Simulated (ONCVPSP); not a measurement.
# Nitrogen: generating and testing an ONCV potential

Task: generate the file, and judge it by its errors in other configurations, its logarithmic derivatives, its ghosts and its cutoff.

The numbers are computed with ONCVPSP 4.0.1 (PBEsol, scalar-relativistic, spin-unpolarised reference atom).

### 1 Starting point

The settings as typed:

```json
{
  "element": "nitrogen (N, Z = 7)",
  "type": "optimised norm-conserving Vanderbilt (ONCV)",
  "frozen core": "[He]",
  "valence charge": "5",
  "reference configuration": "2s2 2p3",
  "partial waves": "2s: rc 0.70 bohr, ncon 4, nbas 7, qcut 12.1 1/bohr, 1 projector; 2p: rc 1.90 bohr, ncon 5, nbas 8, qcut 6.4 1/bohr, 1 projector; d scattering state at 0.13 Ha: rc 2.05 bohr, ncon 4, nbas 8, qcut 4.5 1/bohr, 2 projectors, debl 0.3 Ha",
  "local potential": "polynomial inside 0.65 bohr (lpopt 5, dvloc0 0 Ha)",
  "core correction": "Teter function, fcfact 4.5, rcfact 1.7"
}
```

The outer shells as boxes (Hund's rule for the drawing; the calculation is spin-unpolarised):

```
[He] core
2s [↑↓]
2p [↑ ][↑ ][↑ ]
```

The nodes and maxima of the atom's own shells, from an earlier all-electron run, set the scale for the radii.

All-electron outer shells of the reference configuration (PBEsol, scalar-relativistic, ld1.x):

```tsv
shell	level (eV)	outermost node (bohr)	outermost maximum (bohr)
1s	-383.09	–	0.15
2s	-18.46	0.32	1.02
2p	-7.04	–	0.98
```

### 2 Generating the potential

Contents of N.dat:

```
# ATOM AND REFERENCE CONFIGURATION
# atsym  z   nc   nv     iexc    psfile
  N 7.00    1    2  -116133      upf
#
#   n    l    f
    1    0    2.00
    2    0    2.00
    2    1    3.00
#
# PSEUDOPOTENTIAL AND OPTIMIZATION
# lmax
    2
#
#   l,   rc,      ep,       ncon, nbas, qcut
    0    0.70    0.00    4    7   12.10
    1    1.90    0.00    5    8    6.40
    2    2.05    0.13    4    8    4.50
#
# LOCAL POTENTIAL
# lloc, lpopt,  rc(5),   dvloc0
    4    5    0.65    0.00
#
# VANDERBILT-KLEINMAN-BYLANDER PROJECTORs
# l, nproj, debl
    0    1    2.00
    1    1    2.90
    2    2    0.30
#
# MODEL CORE CHARGE
# icmod, fcfact, rcfact
    3    4.50    1.70
#
# LOG DERIVATIVE ANALYSIS
# epsh1, epsh2, depsh
   -2.00    5.00    0.02
#
# OUTPUT GRID
# rlmax, drl
    6.00    0.01
#
# TEST CONFIGURATIONS
# ncnf
    4
# nvcnf
#   n    l    f
    2
    2    0    2.00
    2    1    2.00
#
    2
    2    0    2.00
    2    1    1.00
#
    2
    2    0    2.00
    2    1    0.00
#
    2
    2    0    2.00
    2    1    2.50
#
```

Run with:

```
oncvpsp.x < N.dat > N.out
```

What the program wrote to N.out (without the consistency checks and plot data):

```text
ONCVPSP  (Optimized Norm-Conservinng Vanderbilt PSeudopotential)
scalar-relativistic version 4.0.1

#   n    l    f        energy (Ha)
    1    0    2.00    -1.4078261E+01
    2    0    2.00    -6.7823740E-01
    2    1    3.00    -2.5857614E-01

Reference configufation results
  iterations    23
  all-electron total energy (Ha)   -5.42417131D+01

Begin loop to  construct optimized pseudo wave functions
and semi-local pseudopoentials for all angular momenta

Calculating optimized projector #   1

 for l=   0

    Fraction of norm inside rc  0.113034
    Optimizing pswf for qcut=  12.08 a_B^-1,  ecut=  72.97 Ha
    Residual kinetic energy error=  7.80D-04 Ha

    Energy error per electron        Cutoff
         Ha          eV             Ha
         0.01000     0.27211       20.29
         0.00100     0.02721       69.40
         0.00010     0.00272      227.82
         0.00001     0.00027      287.46

Calculating optimized projector #   1

 for l=   1

    Fraction of norm inside rc  0.753030
    Optimizing pswf for qcut=   6.41 a_B^-1,  ecut=  20.54 Ha
    Residual kinetic energy error=  1.84D-04 Ha

    Energy error per electron        Cutoff
         Ha          eV             Ha
         0.01000     0.27211       13.77
         0.00100     0.02721       17.76
         0.00010     0.00272       26.50
         0.00001     0.00027       51.51

   Wellstate for l =  2  n =  3
     eigenvalue =   0.1300
     asymptotic potential =   0.6300
     half-point radius = 14.5701

   Wellstate for l =  2  n =  4
     eigenvalue =   0.4300
     asymptotic potential =   0.9300
     half-point radius =  9.9624

Calculating optimized projector #   1

 for l=   2

    Fraction of norm inside rc  0.003739
    Optimizing pswf for qcut=   4.50 a_B^-1,  ecut=  10.14 Ha
    Residual kinetic energy error=  1.12D-06 Ha

    Energy error per electron        Cutoff
         Ha          eV             Ha
         0.01000     0.27211        0.34
         0.00100     0.02721        1.12
         0.00010     0.00272        3.67
         0.00001     0.00027        7.07

Calculating optimized projector #   2

 for l=   2

    Fraction of norm inside rc  0.040831
    Optimizing pswf for qcut=   4.50 a_B^-1,  ecut=  10.14 Ha
    Residual kinetic energy error=  1.91D-05 Ha

    Energy error per electron        Cutoff
         Ha          eV             Ha
         0.01000     0.27211        1.65
         0.00100     0.02721        4.57
         0.00010     0.00272        8.04
         0.00001     0.00027       11.11

Construct Vanderbilt / Kleinmman-Bylander projectors

B matrix Hermiticity error, ll=   2
   1   2    1.5493E-07

  Orthonormal projector coefficients -8.8418E+00 -5.9700E+00

Model core correction analysis
  based on d2Exc/dn_idn_j

d2excae - all-electron derivatives

   -5.137054D-02   -4.431675D-02
   -4.431933D-02   -4.249238D-02

d2excps - pseudofunction derivatives with no core correction

   -5.125546D-02   -4.635048D-02
   -4.635182D-02   -4.381884D-02

rms 2nd derivative error    1.584283E-03

rmatch, rhocmatch    0.4748    4.5993

Teter function model core charge with specified parameters

d2excps - pseudofunction derivatives with core correction

   -4.825313D-02   -4.404615D-02
   -4.404763D-02   -4.148474D-02

rms 2nd derivative error    1.649287E-03

Pseudoatom total energy   -9.584191

Diagnostic tests using Vanderbilt-Kleinman-Bylander pseudopotentials
  1 or more projectors used as specified by nproj input data

   l    rcore       rmatch      e in        delta e   norm test  slope test

   0   0.7004018   0.7216675  -0.6782374   0.0000065   1.0000160   1.0000035

   1   1.9019978   1.9597466  -0.2585761  -0.0000010   0.9999985   1.0000049

   2   2.0558137   2.1182327   0.1300000   0.0000023   1.0000166   1.0000166
   2   2.0558137   2.1182327   0.4300000   0.0000038   1.0000255   1.0000255

 Testing for bound ghosts
   n   l    E NL Schr. Eq   E Basis Diag.   E Cutoff

   1   0       -0.678231       -0.385070    252.13

   2   1       -0.258577       -0.257222     61.40

 Testing for highly-localized positive-energy ghosts
       l    <radius>/rc     E Basis Diag.   E Cutoff

       2        0.971267        1.572024     80.64  WARNING - GHOST(+)

Test configuration 0

   n   l     f        eae           eps        diff
   1   0  2.0000  -14.07826094
   2   0  2.0000   -0.67823740   -0.67823088    6.52D-06
   2   1  3.0000   -0.25857614   -0.25857712   -9.79D-07

    Total energies and differences
      AE_ref= -5.42417131D+01  AE_tst= -5.42417131D+01  dif=  0.00D+00
      PS_ref= -9.58419149D+00  PS_tst= -9.58419149D+00  dif=  7.11D-15
      PSP excitation error= -7.11D-15

Test configuration 1

   n   l     f        eae           eps        diff
   1   0  2.0000  -14.70031204
   2   0  2.0000   -1.18720198   -1.18705024    1.52D-04
   2   1  2.0000   -0.75697434   -0.75367691    3.30D-03

    Total energies and differences
      AE_ref= -5.42417131D+01  AE_tst= -5.37448299D+01  dif=  4.97D-01
      PS_ref= -9.58419149D+00  PS_tst= -9.08836797D+00  dif=  4.96D-01
      PSP excitation error=  1.06D-03

Test configuration 2

   n   l     f        eae           eps        diff
   1   0  2.0000  -15.51414266
   2   0  2.0000   -1.79931263   -1.79339057    5.92D-03
   2   1  1.0000   -1.37310305   -1.35519983    1.79D-02

    Total energies and differences
      AE_ref= -5.42417131D+01  AE_tst= -5.26887532D+01  dif=  1.55D+00
      PS_ref= -9.58419149D+00  PS_tst= -8.04153228D+00  dif=  1.54D+00
      PSP excitation error=  1.03D-02

Test configuration 3

   n   l     f        eae           eps        diff
   1   0  2.0000  -16.50284249
   2   0  2.0000   -2.49361961   -2.47003403    2.36D-02

    Total energies and differences
      AE_ref= -5.42417131D+01  AE_tst= -5.09657752D+01  dif=  3.28D+00
      PS_ref= -9.58419149D+00  PS_tst= -6.35202187D+00  dif=  3.23D+00
      PSP excitation error=  4.38D-02

Test configuration 4

   n   l     f        eae           eps        diff
   1   0  2.0000  -14.36376756
   2   0  2.0000   -0.91801631   -0.91829003   -2.74D-04
   2   1  2.5000   -0.49148494   -0.49069193    7.93D-04

    Total energies and differences
      AE_ref= -5.42417131D+01  AE_tst= -5.40556603D+01  dif=  1.86D-01
      PS_ref= -9.58419149D+00  PS_tst= -9.39827871D+00  dif=  1.86D-01
      PSP excitation error=  1.40D-04
```

Run time: 2.2 s. Hardware: 1 thread of Intel Xeon Platinum 8488C, shared host.

Partial waves on a coarse radial grid (AE all-electron, PS pseudo):

```csv
r (bohr),2p AE,2p PS
0.103,0.0763,0.0284
0.205,0.2206,0.1078
0.308,0.3709,0.2269
0.410,0.5002,0.3660
0.513,0.6040,0.5089
0.615,0.6806,0.6362
0.718,0.7333,0.7376
0.820,0.7643,0.8040
0.923,0.7782,0.8355
1.025,0.7784,0.8360
1.128,0.7682,0.8142
1.230,0.7504,0.7806
1.332,0.7271,0.7431
1.435,0.6998,0.7063
1.538,0.6700,0.6718
1.640,0.6389,0.6393
1.743,0.6069,0.6070
1.845,0.5752,0.5752
1.948,0.5434,0.5434
2.050,0.5126,0.5126
2.153,0.4824,0.4824
2.255,0.4536,0.4536
2.358,0.4256,0.4256
2.460,0.3992,0.3992
2.562,0.3741,0.3741
2.665,0.3500,0.3500
```

Densities times 4π (e/bohr³); a dash where the program caps the true core:

```csv
r (bohr),pseudo valence,true core,model core
0.103,1.838,–,19.66
0.308,3.166,–,12.97
0.513,4.861,2.851,5.455
0.718,5.443,0.2247,1.327
0.923,4.289,0.0187,0.1458
1.128,2.783,0.001612,0.002328
1.332,1.683,0.0001447,0.0004329
1.538,1.012,1.304e-05,3.626e-05
1.743,0.6168,1.219e-06,1.904e-05
1.948,0.3774,1e-07,2.104e-06
2.153,0.2321,0,1.972e-06
2.358,0.1438,0,2.075e-07
2.562,0.09001,0,0
```

### 3 Transferability, from the output's test configurations

Excitation and ionisation energies from 2s2 2p3, with the error of the potential.

| valence configuration | charge | ΔE all-electron (eV) | error AE − PS (meV) |
| --- | --- | --- | --- |
| 2s2 2p2 | +1 | 13.521 | +29 |
| 2s2 2p1 | +2 | 42.258 | +280 |
| 2s2 2p0 | +3 | 89.144 | +1192 |
| 2s2 2p2.5 | +0.5 | 5.063 | +3.8 |

### 4 Logarithmic derivatives

Taken from the files of the generation run. The phase is arctan(r·R′/R) of the radial function R, unwrapped, with energies in Ha. A pole is an energy at which the radial function vanishes at the test radius. The pseudo phase is shifted by a multiple of π to meet the all-electron one at the reference energy. Levels narrower than the energy grid can be missing from the poles. The last column is the largest difference on the grid between −0.5 and +0.5 Ha.

| channel | radius (bohr) | reference (Ha) | poles AE | poles PS | window around the reference with phases within 0.05 rad (Ha) | largest difference near zero (rad) |
| --- | --- | --- | --- | --- | --- | --- |
| s | 0.71 | -0.68 | none | none | below 2.4 | 0.007 |
| p | 1.92 | -0.26 | 0.17, 4.40 | 0.18, 4.99 | below 1.0 | 0.008 |
| d | 2.08 | 0.13 | 2.47 | 1.63, 2.71 | below 1.5 | 0.000 |

Phases (rad) along the scan:

```csv
E (Ha),p AE,p PS,d AE,d PS
-1.98,1.186,1.187,1.294,1.293
-1.62,1.113,1.114,1.265,1.265
-1.26,0.980,0.983,1.227,1.226
-0.90,0.667,0.672,1.173,1.173
-0.54,-0.307,-0.303,1.091,1.091
-0.18,-1.247,-1.247,0.952,0.952
0.18,-1.576,-1.572,0.675,0.675
0.54,-1.769,-1.756,0.073,0.073
0.90,-1.979,-1.941,-0.710,-0.711
1.26,-2.356,-2.232,-1.139,-1.146
1.62,-3.193,-2.851,-1.343,-1.503
1.98,-3.973,-3.704,-1.461,-4.562
2.34,-4.299,-4.158,-1.545,-4.649
2.70,-4.452,-4.363,-1.617,-4.710
3.06,-4.541,-4.475,-1.692,-4.763
3.42,-4.602,-4.547,-1.794,-4.814
3.78,-4.649,-4.598,-1.979,-4.869
4.14,-4.687,-4.638,-2.502,-4.939
4.50,-4.722,-4.672,-3.731,-5.038
4.86,-4.756,-4.702,-4.269,-5.207
```

### 5 Convergence and ghost test

Read off the output, the cutoffs (Ha) at which the residual kinetic energy of the hardest occupied pseudo-wave falls to 1 and 0.1 mHa per electron: 69 Ha and 228 Ha.

The program's own ghost test: no bound ghost flagged; GHOST(+) flagged for d at 42.8 eV.

Cutoff (Ha) at which the first wave of each channel reaches a given error (Ha per electron):

```csv
error,s,p,d
1.0e-02,20.3,13.8,0.3
3.2e-03,53.4,15.8,0.5
1.0e-03,69.4,17.8,1.1
3.2e-04,141.2,19.8,2.2
1.0e-04,227.8,26.5,3.7
3.2e-05,254.8,45.7,5.4
1.0e-05,287.5,51.5,7.1
```

### 6 Outcome

| quantity | value |
| --- | --- |
| cutoffs for 1 and 0.1 mHa per electron, occupied waves | 69 Ha and 228 Ha |
| bound ghosts | none found |
| GHOST(+) flags | d at 43 eV |
| largest test error (AE − PS) | +1192 meV, for 2s2 2p0 |
| largest phase difference near zero energy, channels read | 0.008 rad |
| rms error of d²Exc/dn², without and with the model core | 1.58 and 1.65 mHa |

By total energies transferability is poor: the largest error is 1192 meV on 89.1 eV, for 2s2 2p0. That test lies far up in energy; among those under 40 eV, nearer to bonding, the largest error is 29 meV. It counts as very hard, with 69 Ha needed at the looser tolerance. The tighter tolerance needs 228 Ha, and converged work needs a cutoff nearer that. At the looser tolerance the 2s wave is the slowest; 2p needs 18 Ha. The program's ghost test flags no bound state. Near zero energy the phases of the channels with partial waves agree within 0.008 rad. The program also flags highly localised states, GHOST(+) (d).
